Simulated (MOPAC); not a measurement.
# C5H13As (SMILES CC(C)[As](C)C): an attempt with MOPAC

Aim: a structure relaxation of C5H13As.

Program for the calculation: MOPAC 23.2.5.

9 further runs of the same task are left out: 2 that didn't finish, 7 set aside as unsound or not needed.

### 1 Starting point

C5H13As has 19 atoms, charge 0, and is taken as a singlet. SMILES: `CC(C)[As](C)C`. All atoms were displaced at random from a relaxed shape. The run starts from this shape.

Some bond lengths: As1–C2 2.230 Å, As1–C6 2.048 Å, As1–C10 1.901 Å, C10–C11 1.455 Å, C10–C12 1.594 Å, C2–H3 0.802 Å, C2–H4 1.156 Å, C2–H5 1.076 Å, C6–H7 1.193 Å, C6–H8 1.046 Å, C6–H9 1.074 Å, C10–H13 1.214 Å, C11–H14 1.039 Å, C11–H16 1.225 Å, C12–H17 1.008 Å, C12–H18 1.024 Å. Some angles: C2–As1–C6 89.7°, C2–As1–C10 95.7°, C6–As1–C10 97.9°, As1–C10–C11 111.3°, As1–C10–C12 115.5°, C11–C10–C12 113.8°, As1–C2–H3 111.7°, As1–C2–H4 103.1°, As1–C2–H5 97.1°, As1–C6–H7 95.2°. A long bond or contact: C11–H15 1.310 Å.

### 2 The job

job.mop

```
PM7-HH ITRY=65 EPS=4.71 FIELD=(0,1.0,1.5) NOMM GNORM=2 LBFGS CYCLES=3 AUX(PRECISION=6) THREADS=1
optimise of C5H13As

As    0.000000  0    0.000000  0    0.000000  0   0   0   0
C     2.229894  1    0.000000  0    0.000000  0   1   0   0
H     0.802213  1  111.731210  1    0.000000  0   2   1   0
H     1.155988  1  102.666260  1  109.892540  1   2   3   1
H     1.076470  1  121.178110  1  136.716510  1   2   3   4
C     2.048031  1   89.695960  1  -59.929880  1   1   2   3
H     1.192930  1   95.169030  1 -178.687350  1   6   1   2
H     1.046053  1  121.193370  1  120.321350  1   6   7   1
H     1.073863  1  112.919820  1 -127.527630  1   6   8   7
C     1.901083  1   97.869690  1  -41.291220  1   1   6   8
C     1.454908  1  111.263770  1  -70.083960  1  10   1   6
C     1.594146  1  113.802880  1  132.574940  1  10  11   1
H     1.214414  1  105.119360  1  109.320780  1  10  11  12
H     1.039225  1  119.868710  1  -70.162490  1  11  10  13
H     1.310007  1  100.796310  1  116.609580  1  11  14  10
H     1.225251  1  108.242860  1  102.073600  1  11  14  15
H     1.008311  1  107.949000  1  -67.888810  1  12  10  13
H     1.024467  1  114.209500  1 -125.326880  1  12  17  10
H     1.158219  1  101.738330  1 -125.968130  1  12  17  18
```

On the command line:

```console
$ mopac job.mop
```

job.out:

```text
MOPAC v23.2.5
PM7-HH CALCULATION RESULTS

 *  PM7        - The PM7 Hamiltonian to be used
 *  NOMM       - DO NOT MAKE MM CORRECTION TO CONH BARRIER
 *  FIELD      - AN EXTERNAL ELECTRIC FIELD IS TO BE USED
 *  EPS=4.71   - USE COSMO IMPLICIT SOLVATION MODEL
 *  LBFGS      - USE THE LBFGS GEOMETRY OPTIMIZER
 *  THREADS=1  - MULTI-THREADING NOT USED
 *  CYCLES=    - DO A MAXIMUM OF 3 STEPS
 *  GNORM      - EXIT WHEN GRADIENT NORM DROPS BELOW 2.000
 *  ITRY=      - DO A MAXIMUM OF    65 ITERATIONS FOR SCF
 *  AUX        - OUTPUT AUXILIARY INFORMATION
PM7-HH ITRY=65 EPS=4.71 FIELD=(0,1.0,1.5) NOMM GNORM=2 LBFGS CYCLES=3 AUX(PRECISION=6) THREADS=1
 optimise of C5H13As

  ATOM    CHEMICAL      BOND LENGTH      BOND ANGLE     TWIST ANGLE
 NUMBER    SYMBOL       (ANGSTROMS)      (DEGREES)       (DEGREES)
   (I)                     NA:I           NB:NA:I       NC:NB:NA:I       NA    NB    NC
     1      As          0.00000000       0.0000000       0.0000000        0     0     0
     2       C          2.22989400  *    0.0000000       0.0000000        1     0     0
     3       H          0.80221300  *  111.7312100  *    0.0000000        2     1     0
     4       H          1.15598800  *  102.6662600  *  109.8925400  *     2     3     1
     5       H          1.07647000  *  121.1781100  *  136.7165100  *     2     3     4
     6       C          2.04803100  *   89.6959600  *  -59.9298800  *     1     2     3
[... 11 lines of this table left out ...]
    18       H          1.02446700  *  114.2095000  * -125.3268800  *    12    17    10
    19       H          1.15821900  *  101.7383300  * -125.9681300  *    12    17    18

          CARTESIAN COORDINATES

    NO.       ATOM           X           Y           Z

     1        As          0.0000      0.0000      0.0000
     2         C          2.2299      0.0000      0.0000
     3         H          2.5269      0.7452      0.0000
     4         H          2.4925     -0.3775     -1.0606
     5         H          2.3632     -0.6531      0.8453
     6         C          0.0109      1.0262      1.7724
[... 11 lines of this table left out ...]
    18         H          1.2732      0.9822     -2.7196
    19         H         -0.4774      0.4864     -3.0764

           Empirical Formula: C5 H13 As  =    19 atoms

      MOLECULAR POINT GROUP   :   C1

      RHF CALCULATION, NO. OF DOUBLY OCCUPIED LEVELS = 19

          Geometry optimization using L-BFGS

          THE ELECTRIC FIELD IS   0.00000   1.00000   1.50000 VOLTS/ANGSTROM

 CYCLE:     1 TIME:   0.023 TIME LEFT:  2.00D  GRAD.:   293.881 HEAT:  82.83971
 CYCLE:     2 TIME:   0.008 TIME LEFT:  2.00D  GRAD.:   291.368 HEAT:  81.97626
 CYCLE:     3 TIME:   0.016 TIME LEFT:  2.00D  GRAD.:    87.473 HEAT:  17.51721

                    NUMBER OF CYCLES EXCEEDED.  NOW GOING TO FINAL

           - THE CALCULATION IS BEING DUMPED TO DISK
             RESTART IT USING THE KEYWORD "RESTART"

          CURRENT VALUE OF HEAT OF FORMATION =     17.517207
 PM7-HH ITRY=65 EPS=4.71 FIELD=(0,1.0,1.5) NOMM GNORM=2 LBFGS CYCLES=3 AUX(PRECISION=6) THREADS=1
 optimise of C5H13As

 As     0.00000000 +0    0.0000000 +0    0.0000000 +0     0     0     0
  C     2.13555242 +1    0.0000000 +0    0.0000000 +0     1     0     0
  H     1.00449109 +1  111.3398775 +1    0.0000000 +0     2     1     0
  H     1.15164392 +1  105.5409411 +1  108.8763421 +1     2     3     1
  H     1.08922321 +1  121.4106611 +1  134.2246988 +1     2     3     4
  C     2.11775596 +1   92.7854493 +1  -57.2888189 +1     1     2     3
[... 11 lines of this table left out ...]
  H     1.09938514 +1  114.2662340 +1 -123.8555515 +1    12    17    10
  H     1.14914825 +1  102.6716066 +1 -123.0150770 +1    12    17    18

 *                    *
 * JOB ENDED NORMALLY *
 *                    *

 TOTAL JOB TIME:             0.05 SECONDS

 == MOPAC DONE ==
```

Wall time 0.08 s (1 thread of Arm Neoverse N1, shared host).

### 3 Reading the log

No converged result was reached.

The log says `NUMBER OF CYCLES EXCEEDED.  NOW GOING TO FINAL`. 
